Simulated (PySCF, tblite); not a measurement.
# MnCl₂ (sextet): changes of charge

Wanted: changes of charge for MnCl₂ (sextet) (`[Cl][Mn][Cl]`).

Programs: tblite 0.8.0 and PySCF 2.14.0, with routines of our own; each step states its level. All values are computed. Atoms count from 0.

### Step 1. The starting structure

3 atoms, charge 0, multiplicity 6; geometry from: start built from the parent or by distance geometry.

### Step 2. Relaxing the molecule with GFN2-xTB

The job: settings as JSON, then the geometry in Å.

```
{"job": {"kind": "relax", "xc": "GFN2-xTB", "basis": "xTB"}, "charge": 0, "multiplicity": 6}
Mn     0.010200    -0.009600    -0.005600
Cl    -0.022500    -0.007900     1.952400
Cl     0.035200     0.012400    -1.971900
```

The run is started by

```
$ OMP_NUM_THREADS=1 python redox_run.py task.json out
```

This one command runs all jobs of the session in turn.

Standard output:

```text
step      E/eV     max force
  0    -323.51125    0.336
  1    -323.51329    0.214
  2    -323.51513    0.048
  3    -323.51519    0.024
  4    -323.51520    0.004
```

Relaxation path:

| step | energy from step 0 (eV) | largest force (eV/Å) |
| --- | --- | --- |
| 0 | 0.0000 | 0.3360 |
| 1 | -0.0020 | 0.2140 |
| 2 | -0.0039 | 0.0480 |
| 3 | -0.0039 | 0.0240 |
| 4 | -0.0039 | 0.0041 |

Distances of close pairs at the start and the end, largest changes first:

| bond | before (Å) | after (Å) | change (Å) |
| --- | --- | --- | --- |
| Mn0–Cl1 | 1.958 | 1.976 | +0.018 |
| Mn0–Cl2 | 1.967 | 1.976 | +0.010 |

The final coordinates are the input of the step that follows.

### Step 3. Harmonic vibrations with GFN2-xTB

The job: settings as JSON, then the geometry in Å.

```
{"job": {"kind": "ir", "xc": "GFN2-xTB", "basis": "xTB"}, "charge": 0, "multiplicity": 6}
Mn     0.010296    -0.009633    -0.008458
Cl    -0.022747    -0.007926     1.967622
Cl     0.035413     0.012473    -1.984270
```

Standard output:

```text
mode    cm-1     km/mol
  1      23.1     23.28
  2      23.3     23.33
  3     384.3      0.02
  4     496.1    200.54
ZPE 5.544  H(298)-E 20.355  G(298)-E -68.251 kJ/mol  S 297.19 J/(mol K)
```

The strongest bands and the atoms that carry them (share of the mass-weighted mode):

| cm⁻¹ | km/mol | atoms |
| --- | --- | --- |
| 23 | 23.3 | Mn0 56 %, Cl2 22 %, Cl1 22 % |
| 23 | 23.3 | Mn0 56 %, Cl2 22 %, Cl1 22 % |
| 496 | 200.5 | Mn0 56 %, Cl2 22 %, Cl1 22 % |

### Step 4. Relaxing the molecule at BP86-D3(BJ)/ma-def2-SVP

The job: settings as JSON, then the geometry in Å.

```
{"job": {"xc": "BP86", "basis": "ma-def2-SVP", "d3": "d3bj", "grid": 1, "kind": "geom"}, "charge": 0, "multiplicity": 6}
Mn     0.010296    -0.009633    -0.008458
Cl    -0.022747    -0.007926     1.967622
Cl     0.035413     0.012473    -1.984270
```

Standard output:

```text
step   0  E = -2071.33013247  max force = 0.089451
step   1  E = -2071.35617159  max force = 0.028680
step   2  E = -2071.36016350  max force = 0.009068
step   3  E = -2071.36067028  max force = 0.001461
step   4  E = -2071.36068216  max force = 0.000094
optimisation converged
```

Run time: 34 s. Hardware: 1 thread of Intel Xeon Platinum 8559C, shared host.

Step by step:

| step | energy from step 0 (eV) | largest force component (eV/Å) |
| --- | --- | --- |
| 0 | 0.0000 | 4.5998 |
| 1 | -0.7086 | 1.4748 |
| 2 | -0.8172 | 0.4663 |
| 3 | -0.8310 | 0.0751 |
| 4 | -0.8313 | 0.0048 |

Close pairs (by a distance rule), those that changed most:

| bond | before (Å) | after (Å) | change (Å) |
| --- | --- | --- | --- |
| Mn0–Cl2 | 1.976 | 2.188 | +0.212 |
| Mn0–Cl1 | 1.976 | 2.188 | +0.212 |

The end geometry stands in the next job.

| at the end point | value |
| --- | --- |
| point group (found at 0.08 Å tolerance) | Dinfh |
| rotational constants (GHz, main isotopes) | 1.509, 1.509 |
| dipole moment (D) | 0.03 |
| ⟨S²⟩ | 8.762 |

### Step 5. Single point (MnCl2 (sextet)): B3LYP-D3(BJ)/ma-def2-SVP

Geometry: BP86-D3(BJ)/ma-def2-SVP.

The job: settings as JSON, then the geometry in Å.

```
{"job": {"kind": "sp", "xc": "B3LYP", "basis": "ma-def2-SVP", "d3": "d3bj", "grid": 2}, "charge": 0, "multiplicity": 6}
Mn     0.009464    -0.007157    -0.008385
Cl    -0.027415    -0.011044     2.179677
Cl     0.040953     0.013174    -2.196438
```

Standard output, shortened:

```text
coarse grid: 20088 points
cycle   1  E = -2060.9950969562  dE =  8.939e+00  |g| = 2.761e+00  |ddm| = 1.772e+01
cycle   2  E = -2034.4103841515  dE =  2.658e+01  |g| = 5.172e+00  |ddm| = 2.008e+01
cycle   3  E = -2060.2316018909  dE = -2.582e+01  |g| = 4.068e+00  |ddm| = 1.254e+01
cycle   4  E = -2061.9396196014  dE = -1.708e+00  |g| = 3.926e+00  |ddm| = 7.477e-01
cycle   5  E = -2061.1770140240  dE =  7.626e-01  |g| = 4.011e+00  |ddm| = 4.191e-01
cycle   6  E = -2060.7566756998  dE =  4.203e-01  |g| = 4.054e+00  |ddm| = 2.373e-01
cycle   7  E = -2060.7360598475  dE =  2.062e-02  |g| = 4.050e+00  |ddm| = 3.074e-01
cycle   8  E = -2060.7697239439  dE = -3.366e-02  |g| = 4.057e+00  |ddm| = 1.455e+00
cycle   9  E = -2060.9253172941  dE = -1.556e-01  |g| = 4.052e+00  |ddm| = 2.545e-01
cycle  10  E = -2005.2478100714  dE =  5.568e+01  |g| = 5.325e+00  |ddm| = 6.347e+01
[... 8 cycles left out ...]
cycle  19  E = -2004.4290468991  dE =  5.288e+01  |g| = 6.617e+00  |ddm| = 2.686e+01
cycle  20  E = -2069.1307059648  dE = -6.470e+01  |g| = 1.556e+00  |ddm| = 2.771e+01
cycle  21  E = -2070.5911166192  dE = -1.460e+00  |g| = 1.038e+00  |ddm| = 3.133e+00
cycle  22  E = -2071.0754710994  dE = -4.844e-01  |g| = 4.067e-01  |ddm| = 1.466e+00
cycle  23  E = -2071.1385540969  dE = -6.308e-02  |g| = 2.498e-01  |ddm| = 5.563e-01
cycle  24  E = -2071.1680135323  dE = -2.946e-02  |g| = 9.820e-02  |ddm| = 2.841e-01
cycle  25  E = -2071.1733438705  dE = -5.330e-03  |g| = 2.827e-02  |ddm| = 1.540e-01
cycle  26  E = -2071.1737687238  dE = -4.249e-04  |g| = 6.670e-03  |ddm| = 4.258e-02
cycle  27  E = -2071.1737909621  dE = -2.224e-05  |g| = 1.467e-03  |ddm| = 9.450e-03
cycle  28  E = -2071.1737921857  dE = -1.224e-06  |g| = 3.033e-04  |ddm| = 3.238e-03
final grid: 36752 points
cycle  29  E = -2071.1737331761  dE =  1.243e-08  |g| = 3.663e-04  |ddm| = 1.454e-03
cycle  30  E = -2071.1737330979  dE =  7.817e-08  |g| = 5.292e-04  |ddm| = 1.550e-03
cycle  31  E = -2071.1737332552  dE = -1.572e-07  |g| = 6.818e-05  |ddm| = 8.898e-04
cycle  32  E = -2071.1737332576  dE = -2.433e-09  |g| = 1.439e-05  |ddm| = 1.297e-04
converged SCF energy = -2071.1737332576
```

It took 23 s on 1 thread of Intel Xeon Platinum 8559C, shared host.

### Step 6. Single point (MnCl2− (quintet)): B3LYP-D3(BJ)/ma-def2-SVP

Geometry: BP86-D3(BJ)/ma-def2-SVP, that of another charge or spin state.

The job: settings as JSON, then the geometry in Å.

```
{"job": {"kind": "sp", "xc": "B3LYP", "basis": "ma-def2-SVP", "d3": "d3bj", "grid": 2}, "charge": -1, "multiplicity": 5}
Mn     0.009464    -0.007157    -0.008385
Cl    -0.027415    -0.011044     2.179677
Cl     0.040953     0.013174    -2.196438
```

Standard output:

```text
coarse grid: 20088 points
cycle   1  E = -2061.2336785032  dE =  8.700e+00  |g| = 2.768e+00  |ddm| = 1.775e+01
cycle   2  E = -2032.8467058299  dE =  2.839e+01  |g| = 5.282e+00  |ddm| = 2.017e+01
cycle   3  E = -2060.2023061998  dE = -2.736e+01  |g| = 4.076e+00  |ddm| = 1.211e+01
cycle   4  E = -2062.1842534890  dE = -1.982e+00  |g| = 3.933e+00  |ddm| = 9.003e-01
cycle   5  E = -2061.3207573810  dE =  8.635e-01  |g| = 4.029e+00  |ddm| = 4.184e-01
cycle   6  E = -2061.3399064047  dE = -1.915e-02  |g| = 4.042e+00  |ddm| = 9.827e-01
cycle   7  E = -2062.3166629768  dE = -9.768e-01  |g| = 3.938e+00  |ddm| = 5.647e-01
cycle   8  E = -2062.7063536345  dE = -3.897e-01  |g| = 3.884e+00  |ddm| = 1.804e-01
cycle   9  E = -2062.5697004217  dE =  1.367e-01  |g| = 3.908e+00  |ddm| = 7.607e-02
cycle  10  E = -2057.4676135257  dE =  5.102e+00  |g| = 3.867e+00  |ddm| = 1.930e+01
cycle  11  E = -2070.7864621539  dE = -1.332e+01  |g| = 9.603e-01  |ddm| = 1.934e+01
cycle  12  E = -2071.2193274463  dE = -4.329e-01  |g| = 1.240e-01  |ddm| = 1.172e+00
cycle  13  E = -2071.2239778242  dE = -4.650e-03  |g| = 1.216e-01  |ddm| = 5.951e-01
cycle  14  E = -2071.2327186325  dE = -8.741e-03  |g| = 2.654e-02  |ddm| = 2.324e-01
cycle  15  E = -2071.2336762472  dE = -9.576e-04  |g| = 1.621e-02  |ddm| = 1.022e-01
cycle  16  E = -2071.2340611323  dE = -3.849e-04  |g| = 1.336e-02  |ddm| = 7.754e-02
cycle  17  E = -2071.2343305069  dE = -2.694e-04  |g| = 2.328e-03  |ddm| = 7.365e-02
cycle  18  E = -2071.2343616429  dE = -3.114e-05  |g| = 4.303e-04  |ddm| = 3.596e-02
cycle  19  E = -2071.2343619298  dE = -2.869e-07  |g| = 1.826e-04  |ddm| = 2.225e-03
final grid: 36752 points
cycle  20  E = -2071.2343090984  dE = -1.776e-08  |g| = 1.662e-04  |ddm| = 6.405e-04
cycle  21  E = -2071.2343090930  dE =  5.378e-09  |g| = 2.089e-04  |ddm| = 5.874e-04
cycle  22  E = -2071.2343091109  dE = -1.793e-08  |g| = 9.999e-05  |ddm| = 4.619e-04
cycle  23  E = -2071.2343091157  dE = -4.792e-09  |g| = 1.314e-05  |ddm| = 1.376e-04
converged SCF energy = -2071.2343091157
```

It took 30 s on 1 thread of Intel Xeon Platinum 8559C, shared host.

### Step 7. Optimising the geometry with GFN2-xTB

This step treats MnCl2− (quintet).

The job: settings as JSON, then the geometry in Å.

```
{"job": {"kind": "relax", "xc": "GFN2-xTB", "basis": "xTB"}, "charge": -1, "multiplicity": 5}
Mn     0.025700    -0.013300    -0.013700
Cl    -0.038100    -0.002400     2.156700
Cl     0.058400     0.005600    -2.193200
```

Standard output:

```text
step      E/eV     max force
  0    -331.17562    0.793
  1    -331.19199    0.714
  2    -331.24655    0.251
  3    -331.25093    0.050
  4    -331.25112    0.015
  5    -331.25113    0.012
  6    -331.25114    0.009
```

Relaxation path:

| step | energy from step 0 (eV) | largest force (eV/Å) |
| --- | --- | --- |
| 0 | 0.0000 | 0.7931 |
| 1 | -0.0164 | 0.7141 |
| 2 | -0.0709 | 0.2511 |
| 3 | -0.0753 | 0.0503 |
| 4 | -0.0755 | 0.0151 |
| 5 | -0.0755 | 0.0122 |
| 6 | -0.0755 | 0.0085 |

Distances of close pairs at the start and the end, largest changes first:

| bond | before (Å) | after (Å) | change (Å) |
| --- | --- | --- | --- |
| Mn0–Cl2 | 2.180 | 2.085 | -0.095 |
| Mn0–Cl1 | 2.171 | 2.085 | -0.087 |

The next job starts from the end point, and lists it.

### Step 8. Harmonic vibrations with GFN2-xTB

The job: settings as JSON, then the geometry in Å.

```
{"job": {"kind": "ir", "xc": "GFN2-xTB", "basis": "xTB"}, "charge": -1, "multiplicity": 5}
Mn     0.023362    -0.010987    -0.016547
Cl    -0.034967    -0.003359     2.067358
Cl     0.057569     0.004243    -2.101064
```

Standard output:

```text
mode    cm-1     km/mol
  1      67.2     12.42
  2      67.2     12.44
  3     287.5      0.02
  4     351.6    223.97
ZPE 4.627  H(298)-E 19.589  G(298)-E -67.793 kJ/mol  S 293.08 J/(mol K)
```

The strongest bands and the atoms that carry them (share of the mass-weighted mode):

| cm⁻¹ | km/mol | atoms |
| --- | --- | --- |
| 67 | 12.4 | Mn0 56 %, Cl1 22 %, Cl2 22 % |
| 67 | 12.4 | Mn0 56 %, Cl1 22 %, Cl2 22 % |
| 352 | 224.0 | Mn0 56 %, Cl1 22 %, Cl2 22 % |

### Step 9. Geometry optimisation at BP86-D3(BJ)/ma-def2-SVP

This step treats MnCl2− (quintet).

The job: settings as JSON, then the geometry in Å.

```
{"job": {"xc": "BP86", "basis": "ma-def2-SVP", "d3": "d3bj", "grid": 1, "kind": "geom"}, "charge": -1, "multiplicity": 5}
Mn     0.023362    -0.010987    -0.016547
Cl    -0.034967    -0.003359     2.067358
Cl     0.057569     0.004243    -2.101064
```

Standard output:

```text
step   0  E = -2071.41408839  max force = 0.043001
step   1  E = -2071.42492388  max force = 0.007368
step   2  E = -2071.42535468  max force = 0.002136
step   3  E = -2071.42539075  max force = 0.000162
step   4  E = -2071.42539017  max force = 0.000047
optimisation converged
```

Run time: 59 s. Hardware: 1 thread of Intel Xeon Platinum 8559C, shared host.

The steps of the relaxation:

| step | energy from step 0 (eV) | largest force component (eV/Å) |
| --- | --- | --- |
| 0 | 0.0000 | 2.2112 |
| 1 | -0.2948 | 0.3789 |
| 2 | -0.3066 | 0.1098 |
| 3 | -0.3076 | 0.0083 |
| 4 | -0.3075 | 0.0024 |

Close pairs (by a distance rule), those that changed most:

| bond | before (Å) | after (Å) | change (Å) |
| --- | --- | --- | --- |
| Mn0–Cl1 | 2.085 | 2.244 | +0.159 |
| Mn0–Cl2 | 2.085 | 2.244 | +0.159 |

The end geometry stands in the next job.

| at the end point | value |
| --- | --- |
| point group (found at 0.08 Å tolerance) | Dinfh |
| rotational constants (GHz, main isotopes) | 1.435, 1.435 |
| ⟨S²⟩ | 6.126 |

[end of part 1 of 2]
